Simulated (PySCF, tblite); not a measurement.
**C₄H₈BF: geometry, infrared bands and NMR shifts**

Wanted: the infrared bands and NMR shifts of C₄H₈BF (`CC/C=C\BF`), by calculation.

Computed with tblite 0.8.0 and PySCF 2.14.0, with density-fitted response routines of our own, on a single molecule in the gas phase. Atoms count from 0, in the outputs and in this text.

## 1. The molecule as given

14 atoms, charge 0, multiplicity 1; geometry from: force field or distance geometry start.

Bonds of the start (Å): C0–C1 1.51, C1–C2 1.53, C2–C3 1.34, C3–B4 1.56, B4–F5 1.44, C0–H6 1.11, C0–H7 1.12, C0–H8 1.11, C1–H9 1.10, C1–H10 1.12, C2–H11 1.09, C3–H12 1.09, B4–H13 1.18.

## 2. Relaxing the molecule with GFN2-xTB

What the job is given:

```
{"job": {"kind": "relax", "xc": "GFN2-xTB", "basis": "xTB"}, "charge": 0, "multiplicity": 1}
C     -1.617300     0.162000    -0.604400
C     -0.838000     0.517700     0.643700
C      0.165900    -0.576000     0.999800
C      1.344500    -0.740600     0.381900
B      1.913900     0.153700    -0.758100
F      3.207100    -0.141400    -1.330300
H     -2.172400    -0.788100    -0.462400
H     -2.357900     0.972800    -0.805900
H     -0.949900     0.065700    -1.481000
H     -0.324600     1.490000     0.537300
H     -1.551300     0.616400     1.495700
H     -0.108400    -1.250700     1.808100
H      1.971800    -1.563600     0.735000
H      1.316000     1.081600    -1.181500
```

Launch:

```bash
$ OMP_NUM_THREADS=1 python probes_run.py task.json out
```

The driver reads the jobs from task.json and runs them one after another.

The program printed:

```text
step      E/eV     max force
  0    -506.43993    3.146
  1    -506.65033    1.756
  2    -506.70048    1.727
  3    -506.72749    0.520
  4    -506.73983    0.262
  5    -506.74509    0.245
  6    -506.74765    0.203
  7    -506.75089    0.158
  8    -506.75299    0.137
  9    -506.75458    0.104
 10    -506.75582    0.121
 11    -506.75718    0.100
 12    -506.75839    0.102
 13    -506.75935    0.094
 14    -506.76012    0.070
 15    -506.76090    0.074
 16    -506.76164    0.074
 17    -506.76217    0.058
 18    -506.76254    0.045
 19    -506.76290    0.055
 20    -506.76335    0.068
 21    -506.76388    0.070
 22    -506.76440    0.067
 23    -506.76488    0.071
 24    -506.76543    0.079
 25    -506.76613    0.078
 26    -506.76687    0.068
 27    -506.76742    0.051
 28    -506.76779    0.047
 29    -506.76814    0.055
 30    -506.76858    0.070
 31    -506.76908    0.067
 32    -506.76955    0.054
 33    -506.77000    0.063
 34    -506.77058    0.066
 35    -506.77144    0.076
 36    -506.77257    0.090
 37    -506.77361    0.075
 38    -506.77431    0.073
 39    -506.77484    0.069
 40    -506.77542    0.061
 41    -506.77601    0.062
 42    -506.77645    0.046
 43    -506.77667    0.036
 44    -506.77680    0.036
 45    -506.77694    0.036
 46    -506.77710    0.038
 47    -506.77739    0.040
 48    -506.77761    0.049
 49    -506.77795    0.050
 50    -506.77825    0.039
 51    -506.77848    0.039
 52    -506.77865    0.036
 53    -506.77887    0.053
 54    -506.77917    0.059
 55    -506.77951    0.044
 56    -506.77977    0.036
 57    -506.77992    0.032
 58    -506.78004    0.028
 59    -506.78020    0.038
 60    -506.78040    0.043
 61    -506.78058    0.038
 62    -506.78075    0.036
 63    -506.78096    0.039
 64    -506.78126    0.063
 65    -506.78171    0.058
 66    -506.78245    0.066
 67    -506.78321    0.068
 68    -506.78387    0.066
 69    -506.78502    0.072
 70    -506.78638    0.089
 71    -506.78751    0.080
 72    -506.78764    0.126
 73    -506.78833    0.066
 74    -506.78871    0.041
 75    -506.78912    0.040
 76    -506.78952    0.068
 77    -506.78974    0.046
 78    -506.78988    0.028
 79    -506.79000    0.024
 80    -506.79019    0.025
 81    -506.79046    0.034
 82    -506.79075    0.050
 83    -506.79092    0.049
 84    -506.79120    0.039
 85    -506.79139    0.028
 86    -506.79160    0.025
 87    -506.79170    0.020
 88    -506.79179    0.022
 89    -506.79185    0.017
 90    -506.79189    0.017
 91    -506.79196    0.027
 92    -506.79207    0.024
 93    -506.79222    0.033
 94    -506.79240    0.039
 95    -506.79263    0.044
 96    -506.79291    0.050
 97    -506.79318    0.048
 98    -506.79343    0.045
 99    -506.79372    0.044
100    -506.79398    0.048
101    -506.79425    0.032
102    -506.79439    0.021
103    -506.79446    0.024
104    -506.79451    0.026
105    -506.79457    0.021
106    -506.79466    0.020
107    -506.79469    0.016
108    -506.79470    0.009
```

Hardware: 1 thread of Arm Neoverse N1, shared host.

Relaxation path: (not every step is listed)

```csv
step,energy from step 0 (eV),largest force (eV/Å)
0,0.0000,3.1464
1,-0.2104,1.7559
2,-0.2606,1.7270
3,-0.2876,0.5203
4,-0.2999,0.2623
5,-0.3052,0.2453
6,-0.3077,0.2029
7,-0.3110,0.1584
8,-0.3131,0.1372
17,-0.3222,0.0583
26,-0.3269,0.0678
35,-0.3315,0.0759
44,-0.3369,0.0362
53,-0.3389,0.0528
62,-0.3408,0.0357
71,-0.3476,0.0803
80,-0.3503,0.0255
89,-0.3519,0.0173
98,-0.3535,0.0450
103,-0.3545,0.0242
104,-0.3546,0.0256
105,-0.3546,0.0212
106,-0.3547,0.0197
107,-0.3548,0.0160
108,-0.3548,0.0088
```

Distances of close pairs at the start and the end, largest changes first:

```csv
bond,before (Å),after (Å),change (Å)
B4–F5,1.445,1.324,-0.121
C1–C2,1.527,1.491,-0.036
C0–H7,1.116,1.087,-0.029
C0–H6,1.109,1.088,-0.022
C1–H10,1.116,1.094,-0.021
C0–H8,1.106,1.088,-0.018
C1–H9,1.105,1.088,-0.017
C0–C1,1.514,1.530,+0.016
```

The next job starts from the end point, and lists it.

## 3. Infrared spectrum with GFN2-xTB

What the job is given:

```
{"job": {"kind": "ir", "xc": "GFN2-xTB", "basis": "xTB"}, "charge": 0, "multiplicity": 1}
C     -1.990168     0.060453    -0.397788
C     -0.768817     0.529842     0.395620
C      0.154923    -0.610820     0.656461
C      1.436525    -0.708508     0.283300
B      2.283789     0.321578    -0.495758
F      3.553648     0.022332    -0.720248
H     -2.519305    -0.723422     0.140054
H     -2.675033     0.888232    -0.563820
H     -1.680720    -0.332598    -1.363537
H     -0.256479     1.323208    -0.144660
H     -1.105943     0.930391     1.356624
H     -0.309243    -1.431523     1.195399
H      1.947204    -1.625166     0.561781
H      1.928942     1.355528    -0.925592
```

The program printed:

```text
mode    cm-1     km/mol
  1      35.3      0.15
  2      83.7      0.46
  3     178.9      0.52
  4     208.1      0.46
  5     249.3      0.13
  6     341.4      6.05
  7     388.4      0.82
  8     564.5      2.17
  9     699.7     35.14
 10     795.7    112.16
 11     834.1     13.35
 12     901.4     13.74
 13     978.0      0.35
 14     981.7     23.20
 15    1057.2     15.96
 16    1066.6     16.02
 17    1081.3      9.00
 18    1120.5     18.62
 19    1227.0    186.41
 20    1233.4    162.85
 21    1271.7     48.29
 22    1303.9     22.46
 23    1383.5     58.87
 24    1408.0      0.75
 25    1469.1      2.19
 26    1498.6      3.08
 27    1503.9      2.95
 28    1656.4    169.60
 29    2604.0    130.91
 30    2947.0     27.65
 31    3007.8     21.30
 32    3027.1      6.42
 33    3031.5     34.40
 34    3038.3     35.42
 35    3041.8     39.61
 36    3043.5     84.31
```

Hardware: 1 thread of Arm Neoverse N1, shared host.

The strongest bands and the atoms that carry them (share of the mass-weighted mode):

```csv
cm⁻¹,km/mol,atoms
796,112.2,"H11 20 %, H12 19 %, B4 17 %, H13 14 %"
1227,186.4,"B4 28 %, H10 14 %, H12 14 %"
1233,162.8,"B4 22 %, H10 21 %, H9 19 %"
1272,48.3,"H11 49 %, H12 17 %"
1384,58.9,"H11 28 %, H12 24 %, C3 17 %, C2 12 %"
1656,169.6,"C2 51 %, C3 44 %"
2604,130.9,H13 92 %
3044,84.3,"H9 37 %, H7 35 %"
```

## 4. Shielding tensors: PBE0/pcSseg-1

Settings changed since step 3:

```diff
@@ -1,2 +1,2 @@
-{"job": {"kind": "ir", "xc": "GFN2-xTB", "basis": "xTB"}, "charge": 0, "multiplicity": 1}
+{"job": {"kind": "nmr", "xc": "PBE0", "basis": "pcSseg-1"}, "charge": 0, "multiplicity": 1}
 C     -1.990168     0.060453    -0.397788
```

With the program's defaults for keys left out, this is: GIAO PBE0/pcSseg-1 NMR shielding, non-relativistic, gas phase.

The program printed:

```text
coarse grid: 11480 points
cycle   1  E = -281.5151024340  dE =  4.898e-01  |g| = 5.265e-01  |ddm| = 3.141e+00
cycle   2  E = -281.4855927724  dE =  2.951e-02  |g| = 7.091e-01  |ddm| = 9.247e-01
cycle   3  E = -281.5711068213  dE = -8.551e-02  |g| = 8.033e-02  |ddm| = 5.408e-01
cycle   4  E = -281.5723310931  dE = -1.224e-03  |g| = 2.614e-02  |ddm| = 7.810e-02
cycle   5  E = -281.5724839656  dE = -1.529e-04  |g| = 6.487e-03  |ddm| = 2.664e-02
cycle   6  E = -281.5724927099  dE = -8.744e-06  |g| = 3.421e-03  |ddm| = 7.785e-03
cycle   7  E = -281.5724955573  dE = -2.847e-06  |g| = 3.238e-04  |ddm| = 2.602e-03
final grid: 110624 points
cycle   8  E = -281.6116555925  dE = -4.426e-05  |g| = 7.159e-03  |ddm| = 2.407e-02
cycle   9  E = -281.6116533630  dE =  2.229e-06  |g| = 7.734e-03  |ddm| = 1.212e-02
cycle  10  E = -281.6116686608  dE = -1.530e-05  |g| = 8.394e-04  |ddm| = 6.412e-03
cycle  11  E = -281.6116688315  dE = -1.707e-07  |g| = 3.196e-04  |ddm| = 1.005e-03
cycle  12  E = -281.6116688569  dE = -2.547e-08  |g| = 5.592e-05  |ddm| = 2.499e-04
cycle  13  E = -281.6116688577  dE = -7.322e-10  |g| = 1.005e-05  |ddm| = 5.446e-05
converged SCF energy = -281.6116688577

GIAO shielding tensors (ppm)
atom      isotropic    diamagn.    paramagn.     s11        s22        s33       span
  0 C      170.445     247.611     -77.165    161.873    163.699    185.763     23.890
  1 C      156.093     248.395     -92.302    138.285    161.838    168.157     29.872
  2 C        7.572     257.220    -249.648   -130.420      5.904    147.232    277.652
  3 C       52.319     256.539    -204.220    -53.861     48.908    161.909    215.770
  4 B       55.398     192.160    -136.762     13.213     62.125     90.856     77.642
  5 F      198.198     463.336    -265.138      3.986     96.766    493.843    489.857
  6 H       30.572      29.745       0.827     26.833     28.553     36.329      9.496
  7 H       30.364      28.815       1.549     26.238     27.690     37.165     10.927
  8 H       30.801      30.397       0.404     26.885     29.144     36.375      9.490
  9 H       28.588      32.545      -3.957     24.450     27.870     33.444      8.994
 10 H       29.530      30.483      -0.954     25.608     27.872     35.109      9.501
 11 H       24.345      32.378      -8.033     20.528     23.878     28.628      8.099
 12 H       25.715      30.868      -5.153     23.319     24.839     28.986      5.668
 13 H       26.110      30.294      -4.184     23.998     25.866     28.465      4.467
```

It took 33 s on 1 thread of Arm Neoverse N1, shared host; peak memory 0.69 GiB.

Shifts follow as δ = σ(reference) − σ, with reference shieldings (ppm) from runs at the same level and on the same kind of geometry: 1H TMS 31.72, 13C TMS 186.9, 19F CFCl3 170.9, 11B BF3·OEt2 100.1. The references are single molecules in the gas phase, so shifts against H2O, NH3, PH3, H3PO4 or CFCl3 are not on the usual liquid scales and can be off by tens of ppm. Atoms listed in one row are averaged.

```csv
atoms,environment,σ (ppm),δ (ppm),δ scaled to CDCl3
C2,alkene CH,7.6,179.4,173.1
C3,alkene CH,52.3,134.6,129.5
C1,allylic sp3 CH2,156.1,30.8,28.2
C0,methyl carbon,170.4,16.5,14.2
H11,hydrogen on an alkene CH,24.34,7.37,7.06
H12,hydrogen on an alkene CH,25.71,6.00,5.76
H13,"hydrogen on a boron bonded to C, F",26.11,5.61,–
"H9, H10",hydrogen on an allylic sp3 CH2,29.06,2.66,2.61
"H6, H7, H8",hydrogen on a methyl carbon,30.58,1.14,1.18
B4,"boron bonded to C, F, H",55.4,44.7,–
F5,fluorine bonded to B,198.2,-27.3,–
```

The scaled column applies a straight-line fit of computed shieldings to shifts measured in CDCl3, and one for carbons that bear F (root-mean-square error 0.16 ppm for H, 1.9 ppm for C).

The run also stored atomic charges by several schemes (e):

```csv
atoms,Mulliken,IAO,Hirshfeld,ESP fit
C0,-0.29,-0.41,-0.11,-0.28
C1,-0.23,-0.26,-0.06,0.21
C2,-0.14,-0.05,0.01,-0.20
C3,-0.34,-0.34,-0.14,-0.41
B4,0.53,0.38,0.21,0.58
F5,-0.29,-0.31,-0.14,-0.29
```

Mayer bond orders: C0–C1 1.04, C1–C2 1.04, C2–C3 1.85, C3–B4 1.03, B4–F5 1.13.

The fields below are evaluated on a grid from the run's orbitals.

Frontier orbitals at PBE0/pcSseg-1, with the share of their density that lies nearest to each atom:

```csv
orbital,energy (eV),lies on
HOMO,-7.95,C3 41 %; C2 29 %
LUMO,-1.49,B4 32 %; C2 27 %; C3 12 %
```

ELF in a plane through or near 8 of the atoms.

Ten even steps from '0' (0.00) to '9' (1.00):
```
0000000000000000000000000000
0000000000000000000000000000
0000000000000000000000000000
0000000012000164100000000000
0000000389700799600000000000
0000000899911899700110000000
0000000899932899405994000000
0000000289956576029998100000
0000242026338354159997100000
0001577239856575666862000000
0001787712841244831663000000
0001775848210144657999400000
0001576359960486128999700000
0000231189990285007999300000
0000000199990032001673000000
0000000299980000000000000000
0000000047720000000000000000
0000000000000000000000000000
0000000000000000000000000000
0000000000000000000000000000
```
The map spans 12.3 Å across and 8.9 Å up, centred on the molecule. Atoms in the plane (x, y in Å): C0 (2.0, -0.2), C3 (-1.5, 0.7), B4 (-2.3, -0.6), F5 (-3.6, -0.5), H6 (2.5, 0.8), H7 (2.7, -1.0), H12 (-2.0, 1.6), H13 (-1.9, -1.7).

On the surface of density 0.002 e/bohr³ the electrostatic potential runs from -0.96 V near F5 to 1.04 V near B4.

## 5. What came out

```
                                                              quantity                             value
                             strongest single infrared mode (GFN2-xTB)             1227 cm⁻¹, 186 km/mol
                                          zero-point energy (GFN2-xTB)                     70.4 kcal/mol
                                13C shifts against TMS (PBE0/pcSseg-1)      179.4, 134.6, 30.8, 16.5 ppm
1H shifts against TMS (PBE0/pcSseg-1, means over atoms taken as alike)  7.37, 6.00, 5.61, 2.66, 1.14 ppm
                           11B shifts against BF3·OEt2 (PBE0/pcSseg-1)                          44.7 ppm
                              19F shifts against CFCl3 (PBE0/pcSseg-1)                         -27.3 ppm
                                 surface potential, least and greatest                -0.96 V and 1.04 V
```

In words: Over 108 steps the energy fell by 0.355 eV; of the close pairs, B4–F5 changed most, 1.445 to 1.324 Å. No mode is imaginary among the 36: a minimum at this level. The strongest single mode, at 1227 cm⁻¹, has its largest shares on B4, H10 and H12 (the list is cut at 3 atoms). Unscaled tight-binding wavenumbers are off by several per cent, some by more. Its intensities can rank the bands wrongly. At PBE0/pcSseg-1: The widest tensor belongs to F5: span 490 ppm, with a paramagnetic part of -265 ppm. By nearest atom (PBE0/pcSseg-1), the HOMO sits on C3 41 %; C2 29 % and the LUMO on B4 32 %; C2 27 %.
